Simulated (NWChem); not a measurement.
```json
[
 {"": "A", "SMILES": "S[Si](S)(Cl)Cl", "formula": "SiH2S2Cl2", "geometry optimised at": "B3LYP/6-31G* (spherical d)"},
 {"": "B", "SMILES": "C#CC=C(Cl)Cl", "formula": "C4H2Cl2", "geometry optimised at": "PBE0/def2-SVP"},
 {"": "C", "SMILES": "FC(Cl)(Cl)Br", "formula": "CBrCl2F", "geometry optimised at": "PBE0/def2-SVP"},
 {"": "D", "SMILES": "CC(C)(C)O", "formula": "C4H10O", "geometry optimised at": "PBE0/def2-SVP"}
]
```

**Question.** Rank by dipole moment, lowest first, as NWChem gives it at B3LYP/def2-SVP. Flexible species stand in one conformer each, which need not be the lowest.

**Answer.** C (0.35 D), B (0.65 D), D (1.45 D), A (1.79 D)
